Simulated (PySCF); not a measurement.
# CoH₁₂O₆ (+3): ligand-field states, part 2 of 3

PySCF 2.14.0. Atoms count from 0. The steps go on from the part before.

### Step 5. Ligand-field states: state-averaged CASSCF (bond length × 0.98)

Job settings and geometry (Å):

```
{"job": {"kind": "lf", "basis": {"metal": "x2c-TZVPall", "ligand": "x2c-SVPall"}, "nevpt": true, "reuse": true}, "charge": 3, "metal": "Co", "open_shell": "d6"}
Co     0.000000     0.000000     0.000000
O      0.000000     0.000000     1.866900
H      0.775000     0.000000     2.441900
H     -0.775000     0.000000     2.441900
O      0.000000     0.000000    -1.866900
H      0.775000     0.000000    -2.441900
H     -0.775000     0.000000    -2.441900
O      1.866900     0.000000     0.000000
H      2.441900     0.775000     0.000000
H      2.441900    -0.775000     0.000000
O     -1.866900     0.000000     0.000000
H     -2.441900     0.775000     0.000000
H     -2.441900    -0.775000     0.000000
O      0.000000     1.866900     0.000000
H      0.000000     2.441900     0.775000
H      0.000000     2.441900    -0.775000
O     -0.000000    -1.866900     0.000000
H     -0.000000    -2.441900     0.775000
H     -0.000000    -2.441900    -0.775000
```

Level: state-averaged CASSCF of the metal d shell, SC-NEVPT2 on the averaged canonical orbitals, state-interaction spin-orbit coupling.

The program printed:

```text
basis functions 192, electrons 84, active (6e, 5o)
start from the orbitals of the previous structure
stage 1: DIIS on the effective Fock matrix, level shift 0.30
cycle   1  E = -1845.3525684557  dE = -1.845e+03  max|g| = 3.878e+00
cycle   2  E = -1846.7323737927  dE = -1.380e+00  max|g| = 3.021e-01
cycle   3  E = -1846.7725622383  dE = -4.019e-02  max|g| = 8.199e-02
cycle   4  E = -1846.7663703995  dE =  6.192e-03  max|g| = 5.236e-02
cycle   5  E = -1846.7755507657  dE = -9.180e-03  max|g| = 3.144e-02
cycle   6  E = -1846.7773520167  dE = -1.801e-03  max|g| = 1.158e-02
cycle   7  E = -1846.7679607566  dE =  9.391e-03  max|g| = 6.846e-02
cycle   8  E = -1846.5871676504  dE =  1.808e-01  max|g| = 3.697e-01
cycle   9  E = -1845.7663451636  dE =  8.208e-01  max|g| = 8.159e-01
cycle  10  E = -1844.9715640671  dE =  7.948e-01  max|g| = 1.156e+00
cycle  11  E = -1844.7095806727  dE =  2.620e-01  max|g| = 1.293e+00
cycle  12  E = -1844.6902690879  dE =  1.931e-02  max|g| = 1.311e+00
cycle  13  E = -1844.6461095109  dE =  4.416e-02  max|g| = 1.332e+00
cycle  14  E = -1844.6211306164  dE =  2.498e-02  max|g| = 1.349e+00
cycle  15  E = -1844.5910609382  dE =  3.007e-02  max|g| = 1.362e+00
stage 2: quasi-Newton rotations from the point of smallest gradient
cycle  17  E = -1846.7778346850  dE = -4.827e-04  max|g| = 1.227e-02
cycle  18  E = -1846.7779343752  dE = -9.969e-05  max|g| = 4.120e-03
cycle  19  E = -1846.7779460369  dE = -1.166e-05  max|g| = 2.249e-04
cycle  20  E = -1846.7779462197  dE = -1.828e-07  max|g| = 6.042e-05
cycle  21  E = -1846.7779462343  dE = -1.469e-08  max|g| = 2.273e-05
cycle  22  E = -1846.7779462351  dE = -7.817e-10  max|g| = 6.957e-06
converged average energy = -1846.7779462351

 mult deg   label        CASSCF/cm-1   NEVPT2/cm-1
   1   1   1Ag                 0.0           0.0
   5   3   5Tg             -7963.8        3148.0
   3   3   3Tg              2641.1        7377.1
   3   3   3Tg              8226.5       13836.7
   1   3   1Tg             12743.1       17586.2
   5   2   5Eg              6753.4       22046.5
   3   3   3Tg             15852.2       25176.3
   3   3   3Tg             17910.0       26899.8
   3   3   3Tg             20736.2       29426.4
   1   3   1Tg             23065.4       29555.6
   3   2   3Eg             20891.5       30605.1
   3   3   3Tg             26041.4       34117.3
   1   3   1Tg             29842.9       36021.6
   1   2   1Eg             28035.7       36705.8
   1   1   1Ag             29556.1       38309.3
   3   1   3Ag             29442.5       40072.7
   1   3   1Tg             34411.4       43924.3
   3   2   3Eg             31808.1       45011.3
   3   3   3Tg             32180.5       45232.7
   1   1   1Ag             35440.2       45547.9
   1   3   1Tg             39074.3       46689.9
   3   3   3Tg             36214.9       47643.8
   3   1   3Ag             36375.1       49377.4
   3   3   3Tg             40900.7       51939.4
   1   2   1Eg             42432.8       53300.3
   3   2   3Eg             42736.4       53962.5
   1   3   1Tg             43610.7       54207.4
   1   2   1Eg             51026.1       58700.3
   1   1   1Ag             50718.0       59237.6
   1   1   1Ag             49244.5       61176.6
   1   3   1Tg             54220.6       62940.8
   3   1   3Ag             59422.5       64775.7
   3   3   3Tg             59903.3       67103.4
   1   3   1Tg             58629.7       68430.9
   1   3   1Tg             63623.6       70186.0
   3   3   3Tg             64379.4       71489.3
   3   3   3Tg             68984.8       76620.2
   1   3   1Tg             75311.2       81807.2
   1   1   1Ag             78607.5       84481.4
   1   2   1Eg             77654.3       86984.0
   1   2   1Eg             88933.3       88116.8
   1   3   1Tg             99851.3      102732.2
   1   1   1Ag            125748.0      123484.7

spin-orbit levels / cm-1
      0.00  x1  1Ag 0.97
   2890.33  x3  5Tg 1.00
   3107.58  x2  5Tg 0.98
   3143.44  x3  5Tg 0.99
   3424.43  x1  5Tg 0.97
   3481.41  x3  5Tg 0.98
   3521.24  x3  5Tg 0.98
   7346.95  x2  3Tg 0.98
   7403.40  x3  3Tg 0.98
   7901.82  x3  3Tg 0.97
   8293.17  x1  3Tg 0.94 5Tg 0.03
  13766.01  x3  3Tg 0.97
  13877.36  x2  3Tg 0.99
  14185.59  x3  3Tg 1.00
  14327.60  x1  3Tg 1.00
  17789.98  x3  1Tg 0.97
  22106.75  x1  5Eg 0.96
  22129.13  x3  5Eg 0.97
  22146.89  x2  5Eg 0.98
  22171.17  x3  5Eg 0.99
  22195.55  x1  5Eg 1.00
  25282.44  x2  3Tg 0.92 3Tg 0.06
  25331.91  x3  3Tg 0.97
  25463.84  x3  3Tg 0.94 3Tg 0.03
  25506.04  x1  3Tg 0.97
  27038.47  x3  3Tg 0.96
  27089.26  x2  3Tg 0.93 3Tg 0.06
```

It took 15 s on 1 thread of Arm Neoverse V2, shared host; peak memory 0.48 GiB.

From this job:

```csv
quantity,value
spin-orbit constant ζ,552 cm⁻¹
```

Powder susceptibility:

```csv
T (K),χT (cm³ K/mol),μ(eff)
2,0.000,0.06
20,0.004,0.18
100,0.020,0.40
300,0.059,0.69
```

### Step 6. Ligand-field states: state-averaged CASSCF (bond length × 1.02)

Job settings and geometry (Å):

```
{"job": {"kind": "lf", "basis": {"metal": "x2c-TZVPall", "ligand": "x2c-SVPall"}, "nevpt": true, "reuse": true}, "charge": 3, "metal": "Co", "open_shell": "d6"}
Co     0.000000     0.000000     0.000000
O      0.000000     0.000000     1.943100
H      0.775000     0.000000     2.518100
H     -0.775000     0.000000     2.518100
O      0.000000     0.000000    -1.943100
H      0.775000     0.000000    -2.518100
H     -0.775000     0.000000    -2.518100
O      1.943100     0.000000     0.000000
H      2.518100     0.775000     0.000000
H      2.518100    -0.775000     0.000000
O     -1.943100     0.000000     0.000000
H     -2.518100     0.775000     0.000000
H     -2.518100    -0.775000     0.000000
O      0.000000     1.943100     0.000000
H      0.000000     2.518100     0.775000
H      0.000000     2.518100    -0.775000
O     -0.000000    -1.943100     0.000000
H     -0.000000    -2.518100     0.775000
H     -0.000000    -2.518100    -0.775000
```

With the program's defaults for keys left out, this is: state-averaged CASSCF of the metal d shell, SC-NEVPT2 on the averaged canonical orbitals, state-interaction spin-orbit coupling.

The program printed:

```text
basis functions 192, electrons 84, active (6e, 5o)
start from the orbitals of the previous structure
stage 1: DIIS on the effective Fock matrix, level shift 0.30
cycle   1  E = -1845.2173778064  dE = -1.845e+03  max|g| = 3.570e+00
cycle   2  E = -1846.7575077516  dE = -1.540e+00  max|g| = 2.992e-01
cycle   3  E = -1846.6192863565  dE =  1.382e-01  max|g| = 3.704e-01
cycle   4  E = -1846.5562920400  dE =  6.299e-02  max|g| = 4.126e-01
cycle   5  E = -1846.6481843797  dE = -9.189e-02  max|g| = 2.972e-01
cycle   6  E = -1846.7706569728  dE = -1.225e-01  max|g| = 1.258e-01
cycle   7  E = -1846.6606339156  dE =  1.100e-01  max|g| = 2.476e-01
cycle   8  E = -1846.6276342458  dE =  3.300e-02  max|g| = 2.694e-01
cycle   9  E = -1846.6525145815  dE = -2.488e-02  max|g| = 2.330e-01
cycle  10  E = -1846.7910072651  dE = -1.385e-01  max|g| = 1.223e-01
cycle  11  E = -1846.7326120823  dE =  5.840e-02  max|g| = 2.164e-01
cycle  12  E = -1846.6990479997  dE =  3.356e-02  max|g| = 2.592e-01
cycle  13  E = -1846.5477394791  dE =  1.513e-01  max|g| = 4.284e-01
cycle  14  E = -1846.5745287062  dE = -2.679e-02  max|g| = 4.053e-01
cycle  15  E = -1846.5303126425  dE =  4.422e-02  max|g| = 4.472e-01
stage 2: quasi-Newton rotations from the point of smallest gradient
cycle  17  E = -1846.8048492676  dE = -1.384e-02  max|g| = 1.556e-01
cycle  18  E = -1846.8202976911  dE = -1.545e-02  max|g| = 9.113e-03
cycle  19  E = -1846.8205136575  dE = -2.160e-04  max|g| = 1.955e-03
cycle  20  E = -1846.8205197022  dE = -6.045e-06  max|g| = 3.781e-04
cycle  21  E = -1846.8205199545  dE = -2.523e-07  max|g| = 7.939e-05
cycle  22  E = -1846.8205199688  dE = -1.426e-08  max|g| = 2.869e-05
cycle  23  E = -1846.8205199701  dE = -1.347e-09  max|g| = 4.359e-06
converged average energy = -1846.8205199701

 mult deg   label        CASSCF/cm-1   NEVPT2/cm-1
   5   3   5Tg                 0.0           0.0
   1   1   1Ag             14174.2        3995.1
   3   3   3Tg             13737.1        7847.5
   3   3   3Tg             18635.9       13953.9
   5   2   5Eg             11656.1       15483.7
   1   3   1Tg             24098.8       18290.8
   3   3   3Tg             24134.9       22381.9
   3   3   3Tg             26389.7       24168.7
   3   3   3Tg             28755.3       26382.7
   3   2   3Eg             28834.4       27788.2
   1   3   1Tg             32704.0       29328.3
   3   3   3Tg             33982.7       31609.6
   1   2   1Eg             36440.3       34068.4
   1   3   1Tg             38897.3       34178.4
   3   1   3Ag             35838.9       35424.2
   1   1   1Ag             37914.8       35669.9
   3   2   3Eg             37347.9       38869.3
   3   3   3Tg             37586.1       39309.0
   1   3   1Tg             41940.4       40706.0
   3   3   3Tg             42256.8       41578.1
   1   1   1Ag             42656.6       42319.5
   3   1   3Ag             41686.6       43263.8
   1   3   1Tg             47075.0       44323.5
   3   3   3Tg             45928.1       47172.2
   3   2   3Eg             48356.5       48067.7
   1   3   1Tg             49781.9       48522.1
   1   2   1Eg             48415.9       48852.4
   1   1   1Ag             57563.3       54061.4
   1   2   1Eg             57670.8       54163.6
   1   1   1Ag             54540.4       55101.7
   1   3   1Tg             60631.9       57641.6
   3   3   3Tg             66379.0       60805.5
   3   1   3Ag             67153.8       61080.2
   1   3   1Tg             63675.6       63359.4
   1   3   1Tg             71142.1       64189.1
   3   3   3Tg             70714.2       66245.7
   3   3   3Tg             74650.8       70481.6
   1   3   1Tg             81513.0       76568.0
   1   2   1Eg             82259.8       79192.0
   1   1   1Ag             84737.4       79758.4
   1   2   1Eg             97721.6       85766.4
   1   3   1Tg            106163.7       97289.7
   1   1   1Ag            132644.3      118483.5

spin-orbit levels / cm-1
      0.00  x3  5Tg 1.00
    242.92  x2  5Tg 0.99
    267.60  x3  5Tg 1.00
    586.55  x1  5Tg 0.98
    641.12  x3  5Tg 0.99
    674.20  x3  5Tg 0.99
   4136.22  x1  1Ag 0.93 3Tg 0.06
   8041.43  x2  3Tg 0.99
   8081.95  x3  3Tg 0.99
   8574.32  x3  3Tg 0.99
   9085.54  x1  3Tg 0.92 1Ag 0.06
  14160.48  x3  3Tg 0.97
  14267.57  x2  3Tg 0.98
  14499.97  x3  3Tg 0.98
  14599.94  x1  3Tg 0.98
  15871.99  x1  5Eg 0.99
  15885.41  x3  5Eg 0.99
  15899.13  x2  5Eg 0.98
  15913.32  x3  5Eg 0.98
  15927.09  x1  5Eg 0.98
  18696.39  x3  1Tg 0.95
  22713.91  x2  3Tg 0.92 3Tg 0.07
  22787.51  x3  3Tg 0.98
  22907.44  x1  3Tg 0.99
  22926.94  x3  3Tg 0.93 3Tg 0.04
  24518.51  x3  3Tg 0.96 3Tg 0.03
  24573.23  x2  3Tg 0.92 3Tg 0.07
```

Run time: 16 s. Hardware: 1 thread of Arm Neoverse V2, shared host; peak memory 0.48 GiB.

In short:

```csv
quantity,value
spin-orbit constant ζ,556 cm⁻¹
```

Powder susceptibility:

```csv
T (K),χT (cm³ K/mol),μ(eff)
2,3.111,4.99
20,3.275,5.12
100,3.906,5.59
300,4.095,5.72
```

### Step 7. Ligand-field states: state-averaged CASSCF (bond length × 1.05)

Job settings and geometry (Å):

```
{"job": {"kind": "lf", "basis": {"metal": "x2c-TZVPall", "ligand": "x2c-SVPall"}, "nevpt": true, "reuse": true}, "charge": 3, "metal": "Co", "open_shell": "d6"}
Co     0.000000     0.000000     0.000000
O      0.000000     0.000000     2.000300
H      0.775000     0.000000     2.575300
H     -0.775000     0.000000     2.575300
O      0.000000     0.000000    -2.000300
H      0.775000     0.000000    -2.575300
H     -0.775000     0.000000    -2.575300
O      2.000300     0.000000     0.000000
H      2.575300     0.775000     0.000000
H      2.575300    -0.775000     0.000000
O     -2.000300     0.000000     0.000000
H     -2.575300     0.775000     0.000000
H     -2.575300    -0.775000     0.000000
O      0.000000     2.000300     0.000000
H      0.000000     2.575300     0.775000
H      0.000000     2.575300    -0.775000
O     -0.000000    -2.000300     0.000000
H     -0.000000    -2.575300     0.775000
H     -0.000000    -2.575300    -0.775000
```

Method: state-averaged CASSCF of the metal d shell, SC-NEVPT2 on the averaged canonical orbitals, state-interaction spin-orbit coupling.

The program printed:

```text
basis functions 192, electrons 84, active (6e, 5o)
start from the orbitals of the previous structure
stage 1: DIIS on the effective Fock matrix, level shift 0.30
cycle   1  E = -1846.2130947287  dE = -1.846e+03  max|g| = 1.881e+00
cycle   2  E = -1846.7732267359  dE = -5.601e-01  max|g| = 1.858e-01
cycle   3  E = -1845.9917477273  dE =  7.815e-01  max|g| = 7.069e-01
cycle   4  E = -1846.2968577989  dE = -3.051e-01  max|g| = 6.461e-01
cycle   5  E = -1845.6437963254  dE =  6.531e-01  max|g| = 8.300e-01
cycle   6  E = -1845.0607813479  dE =  5.830e-01  max|g| = 1.155e+00
cycle   7  E = -1844.7911417807  dE =  2.696e-01  max|g| = 1.239e+00
cycle   8  E = -1845.0346351525  dE = -2.435e-01  max|g| = 1.061e+00
cycle   9  E = -1845.1800482761  dE = -1.454e-01  max|g| = 8.777e-01
cycle  10  E = -1845.3415824982  dE = -1.615e-01  max|g| = 8.567e-01
cycle  11  E = -1845.3917526789  dE = -5.017e-02  max|g| = 7.866e-01
cycle  12  E = -1845.8362002932  dE = -4.444e-01  max|g| = 5.972e-01
cycle  13  E = -1846.4920492814  dE = -6.558e-01  max|g| = 3.322e-01
cycle  14  E = -1846.7721278372  dE = -2.801e-01  max|g| = 1.626e-01
cycle  15  E = -1846.7422782508  dE =  2.985e-02  max|g| = 1.235e-01
stage 2: quasi-Newton rotations from the point of smallest gradient
cycle  17  E = -1846.8247077258  dE = -8.243e-02  max|g| = 1.284e-01
cycle  18  E = -1846.8335222846  dE = -8.815e-03  max|g| = 3.738e-02
cycle  19  E = -1846.8345792780  dE = -1.057e-03  max|g| = 2.189e-03
cycle  20  E = -1846.8345928001  dE = -1.352e-05  max|g| = 1.034e-03
cycle  21  E = -1846.8345966172  dE = -3.817e-06  max|g| = 1.744e-04
cycle  22  E = -1846.8345966929  dE = -7.573e-08  max|g| = 4.460e-05
cycle  23  E = -1846.8345966982  dE = -5.280e-09  max|g| = 1.029e-05
cycle  24  E = -1846.8345966985  dE = -3.436e-10  max|g| = 2.661e-06
converged average energy = -1846.8345966985

 mult deg   label        CASSCF/cm-1   NEVPT2/cm-1
   5   3   5Tg                 0.0           0.0
   1   1   1Ag             17891.7        8332.0
   3   3   3Tg             15606.5       10048.1
   5   2   5Eg              9811.1       13406.2
   3   3   3Tg             19990.7       15850.8
   1   3   1Tg             26139.9       20637.6
   3   3   3Tg             24336.6       22607.2
   3   3   3Tg             26742.4       24439.0
   3   3   3Tg             28757.9       26414.2
   3   2   3Eg             28713.8       27970.0
   1   3   1Tg             33543.0       30745.3
   3   3   3Tg             33757.5       31905.3
   1   2   1Eg             36713.5       34393.7
   3   1   3Ag             34831.5       34406.1
   1   3   1Tg             39463.6       35368.3
   1   1   1Ag             38143.1       35986.8
   3   2   3Eg             35983.1       37071.0
   3   3   3Tg             36037.3       37583.1
   3   3   3Tg             41350.3       39940.1
   1   3   1Tg             41590.4       40548.1
   3   1   3Ag             40097.1       41470.3
   1   1   1Ag             42059.9       42054.5
   1   3   1Tg             46904.0       44624.4
   3   3   3Tg             43796.7       45495.2
   3   2   3Eg             46988.4       46432.6
   1   3   1Tg             48801.3       46928.0
   1   2   1Eg             47082.8       47804.1
   1   1   1Ag             57068.7       53077.2
   1   2   1Eg             56729.5       53240.6
   1   1   1Ag             52928.8       53269.1
   1   3   1Tg             59798.2       56458.4
   3   3   3Tg             65858.2       59532.4
   3   1   3Ag             67106.7       60886.6
   1   3   1Tg             61821.8       60960.9
   1   3   1Tg             71302.8       63797.7
   3   3   3Tg             69838.3       65068.4
   3   3   3Tg             73391.8       68867.7
   1   3   1Tg             80512.7       75360.0
   1   2   1Eg             80546.2       76676.1
   1   1   1Ag             83549.4       78638.7
   1   2   1Eg             98293.2       86360.8
   1   3   1Tg            105326.5       96107.9
   1   1   1Ag            132234.8      117681.5

spin-orbit levels / cm-1
      0.00  x3  5Tg 1.00
    249.74  x2  5Tg 1.00
    272.06  x3  5Tg 1.00
    608.78  x1  5Tg 0.99
    656.12  x3  5Tg 0.99
    687.49  x3  5Tg 1.00
   8250.36  x1  1Ag 0.83 3Tg 0.16
  10231.21  x2  3Tg 0.99
  10268.85  x3  3Tg 0.99
  10762.64  x3  3Tg 0.99
  11486.82  x1  3Tg 0.82 1Ag 0.17
  13812.70  x2  5Eg 0.99
  13814.26  x3  5Eg 0.99
  13815.37  x3  5Eg 0.99
  13817.38  x1  5Eg 0.99
  13817.63  x1  5Eg 0.99
  16099.54  x3  3Tg 0.97
  16218.51  x2  3Tg 0.99
  16392.58  x3  3Tg 0.99
  16465.36  x1  3Tg 0.99
  20928.15  x3  1Tg 0.88 3Tg 0.10
  22930.65  x2  3Tg 0.92 3Tg 0.07
  23015.78  x3  3Tg 0.98
  23112.97  x1  3Tg 0.99
  23239.47  x3  3Tg 0.86 1Tg 0.09 3Tg 0.05
  24754.95  x3  3Tg 0.94 3Tg 0.04
  24810.27  x2  3Tg 0.92 3Tg 0.08
```

Wall time 16 s (1 thread of Arm Neoverse V2, shared host); peak memory 0.47 GiB.

From this job:

```csv
quantity,value
spin-orbit constant ζ,558 cm⁻¹
```

Powder susceptibility:

```csv
T (K),χT (cm³ K/mol),μ(eff)
2,3.123,5.00
20,3.285,5.12
100,3.912,5.59
300,4.121,5.74
```

[end of part 2 of 3]
